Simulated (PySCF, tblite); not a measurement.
# C3H11AsO2Si2: geometry, infrared bands and NMR shifts

Aim: predict the infrared bands and NMR shifts of C3H11AsO2Si2 (`CC(=O)O[SiH2][As](C)[SiH3]`).

The runs use tblite 0.8.0 and PySCF 2.14.0, with density-fitted response routines of our own; the level of theory stands in each step. All values are computed, except where a source is named. Atoms are numbered from 0 throughout.

## (1) The molecule as given

19 atoms, charge 0, multiplicity 1; geometry from: force field or distance geometry start.

Bonds of the start (Å): C0–C1 1.51, C1–O2 1.25, C1–O3 1.39, O3–Si4 1.74, Si4–As5 2.33, As5–C6 1.97, As5–Si7 2.32, C0–H8 1.11, C0–H9 1.11, C0–H10 1.10, Si4–H11 1.47, Si4–H12 1.47, C6–H13 1.11, C6–H14 1.11, C6–H15 1.10, Si7–H16 1.48, Si7–H17 1.47, Si7–H18 1.47.

## (2) Geometry optimisation with GFN2-xTB

The job: settings as JSON, then the geometry in Å.

```
{"job": {"kind": "relax", "xc": "GFN2-xTB", "basis": "xTB"}, "charge": 0, "multiplicity": 1}
C      3.585500    -0.827300    -0.048300
C      2.411000     0.113200    -0.117400
O      2.335000     0.925500    -1.058200
O      1.419600     0.035100     0.860800
Si    -0.011400     1.026200     0.870600
As    -1.232900     0.626500    -1.078400
C     -2.903700     1.338500    -0.316800
Si    -1.691700    -1.554500    -0.442700
H      3.741500    -1.167300     0.998500
H      3.371200    -1.707400    -0.686000
H      4.493500    -0.315000    -0.404300
H      0.371700     2.442400     0.918700
H     -0.835800     0.702100     2.048700
H     -2.837100     2.440700    -0.258400
H     -3.085100     0.936300     0.705600
H     -3.755000     1.055100    -0.958400
H     -2.743400    -2.101400    -1.320500
H     -2.165100    -1.592800     0.947600
H     -0.477700    -2.366700    -0.562500
```

Started as:

```bash
OMP_NUM_THREADS=1 python probes_run.py task.json out
```

One launch serves the whole session: the jobs run in the order shown.

What it wrote:

```text
step      E/eV     max force
  0    -708.87563    3.072
  1    -709.01037    3.210
  2    -709.10869    0.712
  3    -709.14810    0.743
  4    -709.21104    0.958
  5    -709.24638    0.690
  6    -709.29855    0.423
  7    -709.32396    0.510
  8    -709.35291    0.560
  9    -709.37607    0.395
 10    -709.38884    0.226
 11    -709.39441    0.193
 12    -709.39847    0.215
 13    -709.40367    0.226
 14    -709.40979    0.229
 15    -709.41444    0.166
 16    -709.41705    0.140
 17    -709.41907    0.152
 18    -709.42149    0.140
 19    -709.42429    0.164
 20    -709.42713    0.189
 21    -709.42968    0.144
 22    -709.43178    0.115
 23    -709.43348    0.088
 24    -709.43505    0.105
 25    -709.43675    0.135
 26    -709.43874    0.164
 27    -709.44093    0.148
 28    -709.44307    0.112
 29    -709.44524    0.118
 30    -709.44775    0.122
 31    -709.45043    0.136
 32    -709.45253    0.108
 33    -709.45397    0.109
 34    -709.45529    0.116
 35    -709.45682    0.112
 36    -709.45850    0.113
 37    -709.45997    0.076
 38    -709.46113    0.071
 39    -709.46216    0.077
 40    -709.46317    0.082
 41    -709.46401    0.157
 42    -709.46469    0.083
 43    -709.46546    0.066
 44    -709.46655    0.058
 45    -709.46719    0.070
 46    -709.46834    0.085
 47    -709.46931    0.103
 48    -709.47072    0.102
 49    -709.47244    0.110
 50    -709.47463    0.161
 51    -709.47737    0.180
 52    -709.46829    1.308
 53    -709.48372    0.318
 54    -709.48840    0.206
 55    -709.49294    1.298
 56    -709.50489    0.172
 57    -709.51073    0.207
 58    -709.51745    0.716
 59    -709.52230    0.180
 60    -709.52588    0.101
 61    -709.53182    0.110
 62    -709.53345    0.140
 63    -709.53542    0.145
 64    -709.53712    0.176
 65    -709.53884    0.164
 66    -709.54020    0.174
 67    -709.54154    0.107
 68    -709.54300    0.113
 69    -709.54471    0.116
 70    -709.54637    0.083
 71    -709.54779    0.179
 72    -709.54882    0.069
 73    -709.54977    0.081
 74    -709.55054    0.090
 75    -709.55119    0.076
 76    -709.55187    0.045
 77    -709.55238    0.038
 78    -709.55272    0.061
 79    -709.55303    0.086
 80    -709.55347    0.111
 81    -709.55415    0.115
 82    -709.55497    0.099
 83    -709.55568    0.048
 84    -709.55616    0.045
 85    -709.55650    0.041
 86    -709.55685    0.053
 87    -709.55724    0.065
 88    -709.55762    0.053
 89    -709.55793    0.038
 90    -709.55817    0.027
 91    -709.55836    0.030
 92    -709.55853    0.033
 93    -709.55871    0.035
 94    -709.55889    0.043
 95    -709.55910    0.043
 96    -709.55934    0.035
 97    -709.55961    0.039
 98    -709.55990    0.040
 99    -709.56017    0.035
100    -709.56043    0.039
101    -709.56065    0.041
102    -709.56081    0.047
103    -709.56093    0.045
104    -709.56106    0.038
105    -709.56122    0.028
106    -709.56142    0.035
107    -709.56164    0.036
108    -709.56185    0.031
109    -709.56205    0.026
110    -709.56223    0.025
111    -709.56240    0.034
112    -709.56261    0.043
113    -709.56288    0.044
114    -709.56320    0.053
115    -709.56348    0.039
116    -709.56367    0.028
117    -709.56381    0.040
118    -709.56398    0.046
119    -709.56417    0.040
120    -709.56435    0.030
121    -709.56452    0.035
122    -709.56471    0.046
123    -709.56495    0.053
124    -709.56526    0.047
125    -709.56560    0.036
126    -709.56594    0.041
127    -709.56619    0.041
128    -709.56637    0.032
129    -709.56647    0.023
130    -709.56655    0.022
131    -709.56664    0.029
132    -709.56675    0.033
133    -709.56686    0.036
134    -709.56696    0.027
135    -709.56704    0.032
136    -709.56712    0.029
137    -709.56723    0.032
138    -709.56735    0.036
139    -709.56746    0.030
140    -709.56757    0.037
141    -709.56774    0.040
142    -709.56803    0.044
143    -709.56848    0.056
144    -709.56902    0.067
145    -709.56947    0.059
146    -709.56978    0.087
147    -709.57005    0.068
148    -709.57032    0.066
149    -709.57058    0.043
150    -709.57066    0.025
151    -709.57073    0.025
152    -709.57084    0.031
153    -709.57102    0.033
154    -709.57130    0.048
155    -709.57164    0.047
156    -709.57200    0.048
157    -709.57227    0.037
158    -709.57247    0.043
159    -709.57256    0.016
160    -709.57262    0.032
161    -709.57264    0.010
```

Hardware: 1 thread of Arm Neoverse N1, shared host.

Along the way: (not every step is listed)

| step | energy from step 0 (eV) | largest force (eV/Å) |
| --- | --- | --- |
| 0 | 0.0000 | 3.0724 |
| 1 | -0.1347 | 3.2097 |
| 2 | -0.2331 | 0.7122 |
| 3 | -0.2725 | 0.7429 |
| 4 | -0.3354 | 0.9585 |
| 5 | -0.3708 | 0.6901 |
| 6 | -0.4229 | 0.4226 |
| 7 | -0.4483 | 0.5103 |
| 8 | -0.4773 | 0.5600 |
| 22 | -0.5562 | 0.1148 |
| 36 | -0.5829 | 0.1127 |
| 50 | -0.5990 | 0.1612 |
| 64 | -0.6615 | 0.1762 |
| 78 | -0.6771 | 0.0610 |
| 92 | -0.6829 | 0.0326 |
| 106 | -0.6858 | 0.0346 |
| 120 | -0.6887 | 0.0300 |
| 134 | -0.6913 | 0.0269 |
| 148 | -0.6947 | 0.0660 |
| 156 | -0.6964 | 0.0483 |
| 157 | -0.6966 | 0.0373 |
| 158 | -0.6968 | 0.0427 |
| 159 | -0.6969 | 0.0157 |
| 160 | -0.6970 | 0.0320 |
| 161 | -0.6970 | 0.0098 |

Close pairs (by a distance rule), those that changed most:

```csv
bond,before (Å),after (Å),change (Å)
C1–O3,1.395,1.309,-0.086
O3–Si4,1.741,1.680,-0.060
C1–O2,1.245,1.209,-0.036
Si4–As5,2.335,2.299,-0.035
C0–H8,1.112,1.087,-0.025
C6–H14,1.114,1.090,-0.024
C0–H9,1.108,1.086,-0.022
As5–C6,1.969,1.990,+0.021
```

The final coordinates are the input of the step that follows.

## (3) Harmonic vibrations with GFN2-xTB

The job: settings as JSON, then the geometry in Å.

```
{"job": {"kind": "ir", "xc": "GFN2-xTB", "basis": "xTB"}, "charge": 0, "multiplicity": 1}
C      3.584566    -0.606858     0.001640
C      2.125590    -0.267307    -0.158649
O      1.471562    -0.583062    -1.124958
O      1.639490     0.411224     0.850019
Si     0.079589     1.027253     0.954374
As    -1.103143     0.622287    -0.975207
C     -2.797559     1.460895    -0.353679
Si    -1.745439    -1.575623    -0.549521
H      3.788210    -0.900195     1.027876
H      3.859627    -1.397594    -0.689821
H      4.171068     0.283034    -0.221412
H      0.402160     2.443859     1.188566
H     -0.306250     0.438471     2.247800
H     -2.670605     2.539980    -0.262855
H     -3.123845     1.076394     0.612332
H     -3.592998     1.282333    -1.077522
H     -2.812203    -1.953810    -1.492363
H     -2.318985    -1.744188     0.802321
H     -0.660639    -2.547843    -0.680255
```

What it wrote:

```text
mode    cm-1     km/mol
  1      33.1      2.16
  2      53.4      0.48
  3      61.7      0.30
  4      77.7      0.13
  5      91.5      2.85
  6     114.9      2.51
  7     119.1      0.89
  8     150.7      1.28
  9     165.4      7.53
 10     176.9      0.34
 11     203.2      6.90
 12     353.9      4.63
 13     366.5     14.34
 14     387.6      6.53
 15     412.8     34.82
 16     457.6     18.04
 17     478.6     22.15
 18     551.0     37.55
 19     567.1     10.38
 20     602.0      3.57
 21     640.1     31.10
 22     684.3     58.28
 23     732.3    636.66
 24     780.8    634.53
 25     791.7     28.11
 26     804.2    100.55
 27     807.7    241.64
 28     812.6      6.30
 29     815.5    210.21
 30     966.4     25.49
 31    1002.7     26.15
 32    1016.6     25.26
 33    1257.8    476.50
 34    1326.2      1.57
 35    1363.2     56.52
 36    1440.8     13.08
 37    1444.7     14.24
 38    1473.8      0.25
 39    1478.6      4.88
 40    1727.5    380.98
 41    2121.5    180.92
 42    2153.7    489.89
 43    2170.5    429.55
 44    2178.6    145.72
 45    2260.4    274.86
 46    2972.8     40.00
 47    2976.8     40.10
 48    2987.7     20.99
 49    3019.3      2.28
 50    3045.1      2.39
 51    3062.7      7.00
```

The strongest bands and the atoms that carry them (share of the mass-weighted mode):

```csv
cm⁻¹,km/mol,atoms
732,636.7,"O3 28 %, Si4 18 %, H11 16 %, H12 12 %"
781,634.5,"H18 25 %, H17 22 %, H16 21 %"
808,241.6,"H13 17 %, H18 17 %, H17 16 %, H15 14 %"
1258,476.5,"C1 60 %, O3 27 %"
1728,381.0,"C1 63 %, O2 35 %"
2154,489.9,"H12 59 %, H11 24 %"
2170,429.6,"H16 84 %, H12 12 %"
2260,274.9,H18 97 %
```

## (4) Shielding tensors: PBE0/pcSseg-1

Same as in step 3 but for these lines:

```diff
@@ -1,2 +1,2 @@
-{"job": {"kind": "ir", "xc": "GFN2-xTB", "basis": "xTB"}, "charge": 0, "multiplicity": 1}
+{"job": {"kind": "nmr", "xc": "PBE0", "basis": "pcSseg-1"}, "charge": 0, "multiplicity": 1}
 C      3.584566    -0.606858     0.001640
```

Level: GIAO PBE0/pcSseg-1 NMR shielding, non-relativistic, gas phase.

What it wrote:

```text
coarse grid: 73248 points
cycle   1  E = -3085.0197951762  dE =  7.600e-02  |g| = 1.163e+00  |ddm| = 4.021e+00
cycle   2  E = -3084.7079480826  dE =  3.118e-01  |g| = 1.675e+00  |ddm| = 1.824e+00
cycle   3  E = -3085.1773184229  dE = -4.694e-01  |g| = 3.938e-01  |ddm| = 1.414e+00
cycle   4  E = -3085.2018034351  dE = -2.449e-02  |g| = 1.373e-01  |ddm| = 3.148e-01
cycle   5  E = -3085.2049015506  dE = -3.098e-03  |g| = 3.508e-02  |ddm| = 1.064e-01
cycle   6  E = -3085.2051035592  dE = -2.020e-04  |g| = 7.037e-03  |ddm| = 2.607e-02
cycle   7  E = -3085.2051139174  dE = -1.036e-05  |g| = 2.272e-03  |ddm| = 8.014e-03
cycle   8  E = -3085.2051153184  dE = -1.401e-06  |g| = 5.693e-04  |ddm| = 2.871e-03
final grid: 152064 points
cycle   9  E = -3085.2051749250  dE =  1.865e-08  |g| = 7.946e-04  |ddm| = 1.751e-03
cycle  10  E = -3085.2051747138  dE =  2.112e-07  |g| = 1.289e-03  |ddm| = 1.527e-03
cycle  11  E = -3085.2051750682  dE = -3.544e-07  |g| = 2.049e-04  |ddm| = 9.401e-04
cycle  12  E = -3085.2051750767  dE = -8.500e-09  |g| = 2.176e-05  |ddm| = 1.593e-04
cycle  13  E = -3085.2051750768  dE = -9.732e-11  |g| = 4.648e-06  |ddm| = 2.147e-05
converged SCF energy = -3085.2051750768

GIAO shielding tensors (ppm)
atom      isotropic    diamagn.    paramagn.     s11        s22        s33       span
  0 C      162.167     249.438     -87.271    138.712    154.016    193.771     55.059
  1 C        9.282     250.736    -241.454    -88.809     41.370     75.286    164.095
  2 O     -118.939     408.932    -527.871   -400.819   -203.009    247.011    647.830
  3 O      140.065     403.973    -263.908     14.276    179.707    226.213    211.936
  4 Si     351.072     882.312    -531.240    303.113    343.281    406.823    103.709
  5 As    1868.043    2881.476   -1013.433   1671.556   1742.510   2190.063    518.507
  6 C      186.647     248.361     -61.714    178.261    184.378    197.302     19.042
  7 Si     417.412     881.224    -463.812    370.785    402.635    478.818    108.033
  8 H       29.677      28.294       1.383     25.533     28.962     34.536      9.003
  9 H       29.836      27.556       2.281     25.447     28.632     35.431      9.984
 10 H       29.444      26.826       2.618     26.155     27.739     34.438      8.283
 11 H       26.258      30.748      -4.490     21.833     25.063     31.879     10.046
 12 H       26.223      31.227      -5.004     22.329     25.034     31.306      8.977
 13 H       31.099      29.628       1.470     24.893     27.841     40.562     15.668
 14 H       30.952      30.295       0.657     24.659     28.930     39.267     14.608
 15 H       30.921      28.980       1.941     25.126     27.560     40.077     14.951
 16 H       27.499      29.646      -2.147     23.518     24.946     34.033     10.516
 17 H       27.584      30.098      -2.514     23.870     25.315     33.568      9.698
 18 H       27.552      30.315      -2.764     23.062     26.266     33.327     10.265
```

It took 2 min on 1 thread of Arm Neoverse N1, shared host; peak memory 1 GiB.

The references, computed at this level on geometries of the same kind, shield at (ppm): 1H TMS 31.72, 13C TMS 186.9, 29Si TMS 349.2, 17O H2O 336.1, 75As AsH3 1989. Their shielding less the atom's gives the shift. The references are single molecules in the gas phase, so shifts against H2O, NH3, PH3, H3PO4 or CFCl3 are not on the usual liquid scales and can be off by tens of ppm. Shifts against hydride references such as AlH4− lie on their own scale. Atoms listed in one row are averaged.

```csv
atoms,environment,σ (ppm),δ (ppm)
C1,carbonyl carbon,9.3,177.6
C0,methyl carbon α to a carbonyl,162.2,24.8
C6,methyl carbon bonded to As,186.6,0.3
"H11, H12","hydrogen on a silicon bonded to As, O",26.24,5.48
"H16, H17, H18",hydrogen on a silicon bonded to As,27.54,4.17
"H8, H9, H10",hydrogen on a methyl carbon α to a carbonyl,29.65,2.06
"H13, H14, H15",hydrogen on a methyl carbon bonded to As,30.99,0.73
O2,carbonyl oxygen,-118.9,455.0
O3,"oxygen bonded to C, Si",140.1,196.0
Si4,"silicon bonded to As, O, 2 H",351.1,-1.9
Si7,"silicon bonded to As, 3 H",417.4,-68.3
As5,"arsenic bonded to C, 2 Si",1868,121
```

The run also stored atomic charges by several schemes (e):

```
atoms  Mulliken    IAO  Hirshfeld  ESP fit
   C0     -0.24  -0.47      -0.12    -0.62
   C1      0.41   0.54       0.22     0.91
   O2     -0.42  -0.48      -0.24    -0.59
   O3     -0.57  -0.57      -0.18    -0.53
  Si4      0.76   0.75       0.32     0.61
  As5     -0.44   0.05       0.05    -0.18
   C6     -0.44  -0.62      -0.18    -0.38
  Si7      0.42   0.38       0.23     0.46
```

Mayer bond orders: C0–C1 0.99, C1–O2 1.93, C1–O3 1.10, O3–Si4 0.80, Si4–As5 0.95, As5–C6 0.99, As5–Si7 0.89.

The fields below are evaluated on a grid from the run's orbitals.

Frontier orbitals at PBE0/pcSseg-1, with the share of their density that lies nearest to each atom:

```
orbital  energy (eV)                                       lies on
   HOMO        -6.89                                      As5 60 %
   LUMO        -0.46  Si4 23 %; H11, H12 about 13 % each; As5 13 %
```

ELF in a plane through or near 7 of the atoms.

Ten even steps from ' ' (0.00) to '@' (1.00):
```
                                                        
                                                        
                                                        
                        **%%##--                        
                      ..%%@@@@++      --++..            
                        ++%%**::    --@@@@@@::          
        ::++--          ..----..    ++@@@@@@--          
      --@@@@@@..  ......  ::++++--::++%%@@++::          
      ++@@@@@@==::----..  ::##++..--%%::::@@@@##        
      ..##@@%%**##==**--  ..++::##::**##%%@@@@@@..      
        --**++++**++%%##++  --::**::==--++@@@@%%        
      ::@@@@@@==..**++++%%::::**++**==    ::::..        
      --@@@@@@--  **%%%%**  ..++%%##==..                
        ##@@@@    --==--    ::--::==##%%##::            
                          ::**==--%%@@@@@@%%..          
                        ..**##--::##@@@@@@%%            
                          ----..  ==@@@@@@--            
                                    ::==::              
                                                        
                                                        
```
The map spans 13.3 Å across and 10.7 Å up, centred on the molecule. Atoms in the plane (x, y in Å): O2 (-1.5, -0.8), As5 (1.2, 0.1), C6 (3.0, 0.9), H9 (-4.0, -1.0), H10 (-4.0, 0.7), H13 (3.1, 1.9), H15 (3.8, 0.3).

log10 of the density (e/Å³) in the same plane.

Values, 10 rows by 14 columns:
```
-4.0 -4.0 -4.0 -4.0 -4.0 -4.0 -4.0 -4.0 -4.0 -4.0 -4.0 -4.0 -4.0 -4.0
-4.0 -4.0 -4.0 -4.0 -4.0 -3.5 -2.7 -2.6 -3.2 -3.9 -3.9 -4.0 -4.0 -4.0
-4.0 -4.0 -4.0 -4.0 -4.0 -2.8 -1.7 -1.5 -2.4 -2.4 -1.9 -2.7 -4.0 -4.0
-4.0 -3.4 -2.2 -2.0 -2.3 -1.7 -1.4 -1.0 -1.4 -0.9  0.2 -1.4 -2.9 -4.0
-4.0 -2.4 -0.6  0.0 -0.8 -0.6 -1.1 -0.4  0.0 -0.1  0.7 -0.5 -2.2 -4.0
-4.0 -2.4 -0.8  0.0 -0.1  0.4 -0.4 -0.4  1.5 -0.3 -0.6 -0.8 -2.4 -4.0
-4.0 -2.7 -1.0 -0.4 -1.2  0.0 -0.6 -1.1 -0.5 -0.8 -1.7 -2.6 -3.7 -4.0
-4.0 -3.9 -2.8 -2.6 -2.9 -2.2 -2.0 -1.2 -0.9 -0.3 -0.9 -2.5 -4.0 -4.0
-4.0 -4.0 -4.0 -4.0 -4.0 -3.7 -2.5 -1.9 -1.8 -1.3 -1.6 -2.8 -4.0 -4.0
-4.0 -4.0 -4.0 -4.0 -4.0 -4.0 -3.8 -3.3 -3.2 -3.0 -3.2 -4.0 -4.0 -4.0
```
The map spans 13.3 Å across and 10.7 Å up, centred on the molecule. Atoms in the plane (x, y in Å): O2 (-1.5, -0.8), As5 (1.2, 0.1), C6 (3.0, 0.9), H9 (-4.0, -1.0), H10 (-4.0, 0.7), H13 (3.1, 1.9), H15 (3.8, 0.3).

On the surface of density 0.002 e/bohr³ the electrostatic potential runs from -1.56 V near O2 to 1.13 V near H12.

## (5) What came out

| quantity | value |
| --- | --- |
| strongest single infrared mode (GFN2-xTB) | 732 cm⁻¹, 637 km/mol |
| zero-point energy (GFN2-xTB) | 79.7 kcal/mol |
| 13C shifts against TMS (PBE0/pcSseg-1) | 177.6, 24.8, 0.3 ppm |
| 1H shifts against TMS (PBE0/pcSseg-1, means over atoms taken as alike) | 5.48, 4.17, 2.06, 0.73 ppm |
| 17O shifts against H2O (PBE0/pcSseg-1) | 455.0, 196.0 ppm |
| 29Si shifts against TMS (PBE0/pcSseg-1) | -1.9, -68.3 ppm |
| 75As shifts against AsH3 (PBE0/pcSseg-1) | 121 ppm |
| surface potential, least and greatest | -1.56 V and 1.13 V |

What this shows: Over 161 steps the energy fell by 0.697 eV; of the close pairs, C1–O3 changed most, 1.395 to 1.309 Å. All 51 modes are real, so the xTB geometry is a minimum. The strongest single mode, at 732 cm⁻¹, is spread over several atoms, O3, Si4, H11, H12 among them. Unscaled tight-binding wavenumbers are off by several per cent, some by more. Its intensities can rank the bands wrongly. At PBE0/pcSseg-1: Shielding is most anisotropic at O2 (span 648 ppm, paramagnetic term -528 ppm). By nearest atom (PBE0/pcSseg-1), the HOMO sits on As5 60 % and the LUMO on Si4 23 %; H11, H12 about 13 % each. Spin-orbit coupling is left out, which matters for shieldings and couplings at and beside the heavy atoms.
